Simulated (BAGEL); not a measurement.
# C2H3N (SMILES [C-]#[N+]C) at HF/def2-SVPD (density fitting with qzvpp-jkfit)

What is the electronic atomisation energy of C2H3N at HF/def2-SVPD (density fitting with qzvpp-jkfit)? 

The calculation is run with BAGEL 1.2.2.

16 further runs of the same task are left out: 1 that didn't finish, 15 set aside as unsound or not needed.

## 1. The molecule

C2H3N: 6 atoms, total charge 0, spin state singlet. As SMILES, `[C-]#[N+]C`. Geometry: relaxed at GFN2-xTB.

Bond lengths: C1–N2 1.161 Å, N2–C3 1.396 Å, C3–H4 1.091 Å, C3–H5 1.091 Å, C3–H6 1.091 Å. Angles: C1–N2–C3 179.8°, N2–C3–H4 109.4°, N2–C3–H5 109.5°, N2–C3–H6 109.4°, H4–C3–H5 109.5°, H4–C3–H6 109.5°, H5–C3–H6 109.5°.

## 2. The energy at HF/def2-SVPD (density fitting with qzvpp-jkfit)

The input, job.json:

```json
{ "bagel" : [

{
  "title" : "molecule",
  "basis" : "def2-svpd.json",
  "df_basis" : "qzvpp-jkfit",
  "angstrom" : true,
  "geometry" : [
    { "atom" : "C", "xyz" : [       0.795140,      -1.710370,       0.877810 ] },
    { "atom" : "N", "xyz" : [       0.349100,      -0.756470,       0.387710 ] },
    { "atom" : "C", "xyz" : [      -0.182290,       0.392490,      -0.201380 ] },
    { "atom" : "H", "xyz" : [      -1.130340,       0.148150,      -0.683830 ] },
    { "atom" : "H", "xyz" : [       0.517240,       0.775730,      -0.946310 ] },
    { "atom" : "H", "xyz" : [      -0.348860,       1.150470,       0.566000 ] }
  ]
},

{
  "title" : "hf"
},

{
  "title" : "print",
  "file" : "orbitals.molden",
  "orbitals" : true
}

]}
```

The basis set def2-SVPD is read from a file made from the Basis Set Exchange's data (not shown).

Started as:

```bash
$ BAGEL_NUM_THREADS=1 BAGEL job.json > job.out
```

Log:

```text
* using 1 threads per process

  ===============================================================
  ===============================================================

  *** Geometry ***

  { "atom" : "C", "xyz" : [      1.502597,     -3.232131,      1.658820 ] },
  { "atom" : "N", "xyz" : [      0.659703,     -1.429521,      0.732666 ] },
  { "atom" : "C", "xyz" : [     -0.344478,      0.741699,     -0.380553 ] },
  { "atom" : "H", "xyz" : [     -2.136033,      0.279963,     -1.292251 ] },
  { "atom" : "H", "xyz" : [      0.977442,      1.465917,     -1.788267 ] },
  { "atom" : "H", "xyz" : [     -0.659250,      2.174073,      1.069585 ] },

  Number of auxiliary basis functions:      281

  Since a DF basis is specified, we compute 2- and 3-index integrals:
    o Being stored without compression. Storage requirement is 0.016 GB

  Number of basis functions:       84
  Number of electrons      :       22

    * METHOD: MOLECULE                             0.08

  *** RHF ***

  === Nuclear Repulsion ===
    60.6462681906

      * DIIS with orbital gradients will be used.

  === RHF iteration (def2-svpd.json) ===
      0       -131.71376990          0.01326100           0.02
      1       -131.77981547          0.00828096           0.02
      2       -131.79716967          0.00224723           0.02
[... 8 lines of this table left out ...]
     11       -131.79943655          0.00000001           0.02
    * SCF iteration converged.

    * Permanent dipole moment:
           (    0.541559,    -1.166905,     0.598698) a.u.

    * METHOD: HF                                   0.27

    * METHOD: PRINT                                0.02

  ===============================================================
```

Wall time 0.5 s (1 thread of Arm Neoverse V1, shared host).

## 3. The C atom, same level

The input, job.json:

```json
{ "bagel" : [

{
  "title" : "molecule",
  "basis" : "def2-svpd.json",
  "df_basis" : "qzvpp-jkfit",
  "angstrom" : "true",
  "geometry" : [
    { "atom" : "C", "xyz" : [       0.000000,       0.000000,       0.000000 ] }
  ]
},

{
  "title" : "uhf",
  "nopen" : 2
},

{
  "title" : "print",
  "file" : "orbitals.molden",
  "orbitals" : "true"
}

]}
```

The basis set def2-SVPD is read from a file made from the Basis Set Exchange's data (not shown).

Run the same way, it converges to -37.64625 Eh (log not shown).

## 4. The H atom at the same level

The input, hf.json:

```json
{ "bagel": [

{
  "title": "molecule",
  "basis": "def2-svpd.json",
  "df_basis": "qzvpp-jkfit",
  "angstrom": true,
  "geometry": [
    { "atom": "H", "xyz": [       0.000000,       0.000000,       0.000000 ] }
  ]
},

{
  "title": "uhf",
  "charge": 0,
  "nopen": 1
},

{
  "title": "print",
  "file": "orbitals.molden",
  "orbitals": true
}

]}
```

The basis set def2-SVPD is read from a file made from the Basis Set Exchange's data (not shown).

Run the same way, it converges to -0.49928 Eh (log not shown).

## 5. The N atom at the same level

The input, input.json:

```json
{ "bagel": [

{
  "title": "molecule",
  "basis": "def2-svpd.json",
  "df_basis": "qzvpp-jkfit",
  "angstrom": true,
  "geometry": [
    { "atom": "N", "xyz": [       0.000000,       0.000000,       0.000000 ] }
  ]
},

{
  "title": "uhf",
  "nopen": 3
},

{
  "title": "print",
  "file": "orbitals.molden",
  "orbitals": true
}

]}
```

The basis set def2-SVPD is read from a file made from the Basis Set Exchange's data (not shown).

Run the same way, it converges to -54.33724 Eh (log not shown).

## 6. What came out

At HF/def2-SVPD (density fitting with qzvpp-jkfit):

| quantity | value |
| --- | --- |
| molecule: total energy | -131.79944 Eh |
| molecule: dipole moment | 3.61 D |
| molecule: HOMO energy | -12.71 eV |
| molecule: LUMO energy | 2.41 eV |
| molecule: HOMO–LUMO gap | 15.12 eV |
| C atom: total energy | -37.64625 Eh |
| C atom: dipole moment | 0.00 D |
| C atom: ⟨S²⟩ | 2.010 |
| H atom: total energy | -0.49928 Eh |
| H atom: dipole moment | 0.00 D |
| H atom: ⟨S²⟩ | 0.750 |
| N atom: total energy | -54.33724 Eh |
| N atom: dipole moment | 0.00 D |
| N atom: ⟨S²⟩ | 3.759 |
| electronic atomisation energy | 18.282 eV |

In words: Taking the molecule apart into free atoms costs 18.28 eV (422 kcal/mol), before zero-point energy and without spin-orbit coupling. Hartree–Fock lacks the correlation of the bonding pairs, which as a rule makes this value much too low; in minimal bases other errors can mask that.
